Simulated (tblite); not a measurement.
**CH3AlSe (SMILES [CH2]1[AlH][Se]1): GFN2-xTB**

Aim: the energy change on altering one bond length of CH3AlSe at GFN2-xTB, from 2 runs. 

The calculation is run with tblite 0.8.0.

18 further runs of the same task are left out: 18 set aside as unsound or not needed.

**1. The molecule**

CH3AlSe: 6 atoms, total charge 0, spin state singlet. SMILES: `[CH2]1[AlH][Se]1`. The shape comes from GFN2-xTB, which is rough for such elements, and wasn't checked as a minimum.

Bond lengths: C1–Al2 1.945 Å, Al2–Se3 2.260 Å, C1–H4 1.090 Å, C1–H5 1.089 Å, Al2–H6 1.534 Å. Angles: C1–Al2–Se3 63.0°, C1–Al2–H6 145.8°, Se3–Al2–H6 151.1°, Al2–C1–H4 125.0°, Al2–C1–H5 125.1°, H4–C1–H5 109.8°.

**2. Energy and gradient at GFN2-xTB**

Input file xtb_job.py:

```python
import json
import numpy as np
from tblite.interface import Calculator
from tblite.interface import symbols_to_numbers

geometry = """
C     -0.253470     0.016940    -0.785790
Al     0.250120     0.405740     1.052290
Se     0.473720    -1.733750     0.359540
H     -1.254170    -0.261700    -1.114760
H      0.412570     0.085710    -1.645060
H      0.371210     1.487060     2.133780
"""
lines = [l.split() for l in geometry.strip().splitlines()]
symbols = [l[0] for l in lines]
numbers = np.array(symbols_to_numbers(symbols))
positions = np.array([l[1:4] for l in lines], float) / 0.529177210903

xtb = Calculator("GFN2-xTB", numbers, positions, charge=0, uhf=0)
xtb.set("verbosity", 0)
xtb.set("accuracy", 0.1)
xtb.add("spin-polarization", 1.0)
result = xtb.singlepoint()

print(f"Energy: {result.get('energy') * 2625.4996:.8f} kJ/mol")
eps = np.atleast_2d(result.get("orbital-energies")) * 27.211386
occ = np.atleast_2d(result.get("orbital-occupations"))
filled = occ.sum(axis=0) if eps.shape[0] == 1 else occ[0]
homo = np.nonzero(filled > 0.5)[0].max()
print("  MO   occupation   energy/eV")
for i in range(max(0, homo - 4), min(eps.shape[1], homo + 5)):
    print(f"{i + 1:4d} {filled[i]:10.4f} {eps[0, i]:12.4f}")
mu = result.get("dipole") * 2.541746
print(f"|mu|: {np.linalg.norm(mu):.4f} D, components " + " ".join(f"{c:.4f}" for c in mu))
q = result.get("charges")
g = result.get("gradient")
print("atom     charge      dE/dx        dE/dy        dE/dz   (Eh/bohr)")
for i, s in enumerate(symbols):
    print(f"{s:<2}{i + 1:<3} {q[i]:9.4f} {g[i, 0]:12.7f} {g[i, 1]:12.7f} {g[i, 2]:12.7f}")
print(f"gradient norm {np.linalg.norm(g):.6f} Eh/bohr")
out = {k: np.asarray(result.get(k)).tolist() for k in ("energy", "gradient", "charges", "dipole", "orbital-energies", "orbital-occupations")}
out.update(symbols=symbols, positions=(positions * 0.529177210903).tolist())
json.dump(out, open("results.json", "w"))
```

Launch:

```sh
$ python xtb_job.py
```

Output:

```text
Energy: -20686.93009108 kJ/mol
  MO   occupation   energy/eV
   4     1.0000     -13.0822
   5     1.0000     -11.9425
   6     1.0000     -11.2352
   7     1.0000     -10.1894
   8     1.0000     -10.1082
   9     0.0000      -7.4164
  10     0.0000      -6.3576
  11     0.0000      -6.1748
  12     0.0000      -5.8574
|mu|: 3.1045 D, components -0.5335 3.0425 0.3114
atom     charge      dE/dx        dE/dy        dE/dz   (Eh/bohr)
C 1     -0.1547    0.0001452    0.0000229   -0.0000775
Al2      0.3660   -0.0000064   -0.0000249    0.0000699
Se3     -0.2725    0.0000078   -0.0000446    0.0000726
H 4      0.0710   -0.0001282   -0.0000382   -0.0000560
H 5      0.0709   -0.0000401    0.0000591   -0.0000271
H 6     -0.0808    0.0000217    0.0000258    0.0000180
gradient norm 0.000262 Eh/bohr
```

Wall time 0.25 s (1 thread of Intel Xeon at 2.70GHz, shared host).

**3. The distorted shape at the same level**

Input file xtb_job.py:

```python
import json
import numpy as np
from tblite.interface import Calculator

symbols = ["C", "Al", "Se", "H", "H", "H"]
numbers = np.array([6, 13, 34, 1, 1, 1])
positions = np.array([  # bohr
    [-0.856630, -0.006981, -0.997726],
    [0.095017, 0.727745, 2.475742],
    [0.517560, -3.315305, 1.166634],
    [-2.747679, -0.533534, -1.619389],
    [0.779644, 0.161968, -3.108713],
    [0.323844, 2.771144, 4.519461],
])

tb = Calculator("GFN2-xTB", numbers, positions, charge=0, uhf=0)
tb.set("accuracy", 0.1)
tb.add("spin-polarization", 1.0)
sp = tb.singlepoint()

print(f"total energy: {sp.get('energy') * 627.5095:.8f} kcal/mol")
eps = np.atleast_2d(sp.get("orbital-energies")) * 27.211386
occ = np.atleast_2d(sp.get("orbital-occupations"))
filled = occ.sum(axis=0) if eps.shape[0] == 1 else occ[0]
homo = np.nonzero(filled > 0.5)[0].max()
print(f"HOMO {eps[0, homo]:.4f} eV")
if homo + 1 < eps.shape[1]:
    print(f"LUMO {eps[0, homo + 1]:.4f} eV, gap {eps[0, homo + 1] - eps[0, homo]:.4f} eV")
mu = sp.get("dipole") * 2.541746
print(f"|mu|: {np.linalg.norm(mu):.4f} D, components " + " ".join(f"{c:.4f}" for c in mu))
q = sp.get("charges")
g = sp.get("gradient")
print("atom     charge      dE/dx        dE/dy        dE/dz   (Eh/bohr)")
for i, s in enumerate(symbols):
    print(f"{s:<2}{i + 1:<3} {q[i]:9.4f} {g[i, 0]:12.7f} {g[i, 1]:12.7f} {g[i, 2]:12.7f}")
print(f"gradient norm {np.linalg.norm(g):.6f} Eh/bohr")
out = {k: np.asarray(sp.get(k)).tolist() for k in ("energy", "gradient", "charges", "dipole", "orbital-energies", "orbital-occupations")}
out.update(symbols=symbols, positions=(positions * 0.529177210903).tolist())
json.dump(out, open("results.json", "w"))
```

Launch:

```sh
$ python xtb_job.py
```

Output:

```text
------------------------------------------------------------
  cycle        total energy    energy error   density error
------------------------------------------------------------
      1     -7.664900219988  -7.7155812E+00   4.4747050E-01
      2     -7.765423422459  -1.0052320E-01   4.9429569E-01
      3     -7.797818413499  -3.2394991E-02   4.5091393E-01
      4     -7.733399973200   6.4418440E-02   1.6926491E-01
      5     -7.845314679686  -1.1191471E-01   3.3361245E-02
      6     -7.847155968008  -1.8412883E-03   1.9166217E-02
      7     -7.847998338108  -8.4237010E-04   6.6139038E-03
      8     -7.847995823707   2.5144018E-06   2.8002126E-03
      9     -7.848013039581  -1.7215875E-05   1.6866086E-03
     10     -7.848014966544  -1.9269626E-06   4.9859377E-04
     11     -7.848015456703  -4.9015936E-07   3.9470734E-04
     12     -7.848015667745  -2.1104204E-07   9.7450048E-05
     13     -7.848015683390  -1.5644682E-08   2.6747827E-05
     14     -7.848015684271  -8.8051966E-10   6.6740725E-06
     15     -7.848015684378  -1.0754686E-10   2.0527472E-06
     16     -7.848015684391  -1.3037571E-11   1.0798714E-06
------------------------------------------------------------

 total:                                   0.011 sec
total energy: -4924.70439810 kcal/mol
HOMO -10.1158 eV
LUMO -7.5123 eV, gap 2.6035 eV
|mu|: 3.0706 D, components -0.6358 2.9669 0.4708
atom     charge      dE/dx        dE/dy        dE/dz   (Eh/bohr)
C 1     -0.1264   -0.0410576   -0.0033116    0.0461438
Al2      0.3600   -0.0023387   -0.0005353    0.0039210
Se3     -0.2681    0.0014571   -0.0020093    0.0015034
H 4      0.0777   -0.0043475    0.0004467    0.0052696
H 5      0.0301    0.0458700    0.0052376   -0.0560237
H 6     -0.0733    0.0004167    0.0001718   -0.0008140
gradient norm 0.095778 Eh/bohr
```

It took 0.27 s on 1 thread of Intel Xeon at 2.70GHz, shared host.

**4. What came out**

Level: GFN2-xTB.

| quantity | value |
| --- | --- |
| first shape: total energy | -7.87924 Eh |
| first shape: dipole moment | 3.10 D |
| first shape: HOMO energy | -10.11 eV |
| first shape: LUMO energy | -7.42 eV |
| first shape: HOMO–LUMO gap | 2.69 eV |
| first shape: largest force on an atom | 0.009 eV/Å |
| distorted shape: total energy | -7.84802 Eh |
| distorted shape: dipole moment | 3.07 D |
| distorted shape: HOMO energy | -10.12 eV |
| distorted shape: LUMO energy | -7.51 eV |
| distorted shape: HOMO–LUMO gap | 2.60 eV |
| distorted shape: largest force on an atom | 3.733 eV/Å |
| energy change with the C1–H5 bond stretched from 1.089 to 1.416 Å | 0.850 eV |

With the C1–H5 bond stretched from 1.089 to 1.416 Å the energy rises by 0.85 eV (82.0 kJ/mol). Mulliken charges (distorted shape) run from -0.27 on Se3 to +0.36 on Al2.
